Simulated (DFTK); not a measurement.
# TiSe (P4/nmm) in DFTK: reference runs

How does TiSe come out in PBEsol? The cell is run as given.

Program: DFTK 0.8.2. These are calculated values, not measurements. Logs are shortened: lines on timing, memory, paths and dates and some standing lists are left out, and cuts for length are marked.

**1. The crystal as given**

The structure is tetragonal, space group P4/nmm (No. 129). The conventional cell has a = 4.178 Å, b = 4.178 Å, c = 5.984 Å, α = 90.00°, β = 90.00°, γ = 90.00°. Around Se (site symmetry 4mm) lie 4 Ti at 2.53 Å. Around Ti (site symmetry -4m2) lie 4 Se at 2.53 Å.

The cell comes from a database or a generator and needn't be the stable form of this composition.

**2. Single point, PBEsol**

Input file run.jl:

```julia
using DFTK
using PseudoPotentialData
using Unitful, UnitfulAtomic
using LinearAlgebra, Printf
include("save.jl")
disable_threading()

# lattice vectors are the columns
lattice = austrip(1u"Å") * [      4.178357            0.0            0.0;
                      0.0       4.178357            0.0;
                      0.0            0.0       5.984423]
symbols   = [:Se, :Se, :Ti, :Ti]
positions = [[0.0, 0.5, 0.760556],
             [0.5, 0.0, 0.239444],
             [0.0, 0.0, 0.0],
             [0.5, 0.5, 0.0]]
pseudopotentials = PseudoFamily("dojo.nc.sr.pbesol.v0_4_1.standard.upf")
elements = Dict(s => ElementPsp(s, pseudopotentials) for s in unique(symbols))
atoms    = [elements[s] for s in symbols]

build_model(lattice, positions; symmetries=true) =
    model_DFT(lattice, atoms, positions;
              functionals=PBEsol(),
              temperature=austrip(0.05u"eV"),
              smearing=Smearing.FermiDirac(),
              symmetries)
Ecut  = 43.0  # hartree
kgrid = [7, 7, 5]
tol   = 1e-6
to_GPa = ustrip(uconvert(u"GPa", 1u"hartree/bohr^3"))

model = build_model(lattice, positions)
basis = PlaneWaveBasis(model; Ecut, kgrid)
display(basis)
scfres = self_consistent_field(basis;
                               tol,
                               nbandsalg=AdaptiveBands(model; n_bands_converge=35))
display(scfres.energies)
@printf "Fermi level: %.6f eV\n" ustrip(auconvert(u"eV", something(scfres.εF, NaN)))
forces = compute_forces_cart(scfres)
println("Forces (eV/Å)")
for (s, f) in zip(symbols, forces)
    @printf "%-3s %12.6f %12.6f %12.6f\n" s ustrip.(auconvert.(u"eV/Å", f))...
end
stress = compute_stresses_cart(scfres)
println("Stress (GPa)")
display(round.(stress * to_GPa; digits=4))
println("Levels at the first k-point (eV): ", round.(ustrip.(auconvert.(u"eV", scfres.eigenvalues[1][1:scfres.n_bands_converge])); digits=4))
save_scf!(scfres; forces, stress)
```

Potentials or basis: dojo.nc.sr.pbesol.v0_4_1.standard.upf (PBEsol).

Run with:

```bash
$ julia --threads=1 run.jl  # save.jl only writes the numbers to a file and isn't shown; printed stress counts tension as positive; times include loading and compiling
```

Output:

```text
PlaneWaveBasis discretization:

    Ecut                 : 43.0 Ha
    fft_size             : (50, 50, 72), 180000 total points
    kgrid                : MonkhorstPack([7, 7, 5])
    num.   red. kpoints  : 245
    num. irred. kpoints  : 30

    Discretized Model(gga_x_pbe_sol+gga_c_pbe_sol, 3D):
        lattice (in Bohr)    : [7.89595   , 0         , 0         ]
                               [0         , 7.89595   , 0         ]
                               [0         , 0         , 11.3089   ]
        unit cell volume     : 705.07 Bohr³

        atoms                : Se₂Ti₂
        pseudopot. family    : PseudoFamily("dojo.nc.sr.pbesol.v0_4_1.standard.upf")

        num. electrons       : 56
        spin polarization    : none
        temperature          : 0.0018375 Ha
        smearing             : DFTK.Smearing.FermiDirac()

        terms                : Kinetic()
                               AtomicLocal()
                               AtomicNonlocal()
                               Ewald(nothing)
                               PspCorrection()
                               Hartree()
                               Xc(gga_x_pbe_sol, gga_c_pbe_sol)
                               Entropy()
n     Energy            log10(ΔE)   log10(Δρ)   Diag   Δtime
---   ---------------   ---------   ---------   ----   ------
  1   -360.9020927183                   -0.76    6.1    65.2s
  2   -360.9332746604       -1.51       -1.02    1.4    28.2s
  3   -360.9382355313       -2.30       -1.32    4.0    50.3s
  4   -360.9394802799       -2.90       -1.75    2.2    35.3s
  5   -360.9396160577       -3.87       -2.02    1.4    32.7s
  6   -360.9396602079       -4.36       -2.45    2.4    32.5s
  7   -360.9396679825       -5.11       -2.95    3.0    35.1s
  8   -360.9396684727       -6.31       -3.47    2.9    33.7s
  9   -360.9396685742       -6.99       -3.75    3.1    46.5s
 10   -360.9396686028       -7.54       -4.05    1.9    30.9s
 11   -360.9396686100       -8.14       -4.44    2.5    40.9s
 12   -360.9396686111       -8.96       -4.90    3.1    46.2s
 13   -360.9396686112       -9.95       -5.27    3.3    56.6s
 14   -360.9396686112      -11.36       -5.69    2.6    37.3s
 15   -360.9396686112      -11.85       -6.01    3.2    36.7s
Energy breakdown (in Ha):
    Kinetic             203.9811675
    AtomicLocal         -356.8306222
    AtomicNonlocal      -104.3152646
    Ewald               -174.3921642
    PspCorrection       6.9811245
    Hartree             128.9013395
    Xc                  -65.2640530
    Entropy             -0.0011960

    total               -360.939668611215
Fermi level: 4.703097 eV
Forces (eV/Å)
Se      0.000000    -0.000000     0.354242
Se     -0.000000    -0.000000    -0.354242
Ti     -0.000000    -0.000000    -0.000000
Ti      0.000000    -0.000000     0.000000
Stress (GPa)
3×3 StaticArraysCore.SMatrix{3, 3, Float64, 9} with indices SOneTo(3)×SOneTo(3):
 3.1337  0.0     0.0
 0.0     3.1337  0.0
 0.0     0.0     2.3283
Levels at the first k-point (eV): [-52.2569, -52.1855, -43.5444, -43.5442, -43.5442, -43.5438, -43.5438, -43.5431, -43.5365, -43.5364, -43.5245, -43.5243, -28.8376, -28.75, -28.6865, -28.6865, -28.3992, -28.3992, -9.3576, -8.7271, -0.3145, 0.8233, 0.889, 0.889, 1.3638, 1.3638, 3.4083, 5.4219, 5.5149, 5.7687, 6.0317, 6.4669, 6.4669, 6.8658, 7.7916]
```

Run time: 18 min. Hardware: 1 thread of Intel Xeon Platinum 8175M at 2.50GHz (Skylake/Cascade Lake), shared host; peak memory 3.1 GiB.

What came out:

```yaml
Free_energy: -9821.6687 eV
Pressure: -2.9 GPa
Largest_force: 0.354 eV/Å
Band_gap_on_the_k_mesh: none (metal or under the smearing width)
```

Forces on the atoms (eV/Å):
```
Se   0.000  0.000  0.354
Se   0.000  0.000 -0.354
Ti   0.000  0.000  0.000
Ti   0.000  0.000  0.000
```

Stress tensor (GPa, compression positive):
```
-3.13  0.00  0.00
 0.00 -3.13  0.00
 0.00  0.00 -2.33
```

Caveat: this functional lacks dispersion, which binds the layers, so the pressure and a relaxed spacing across them are unreliable.
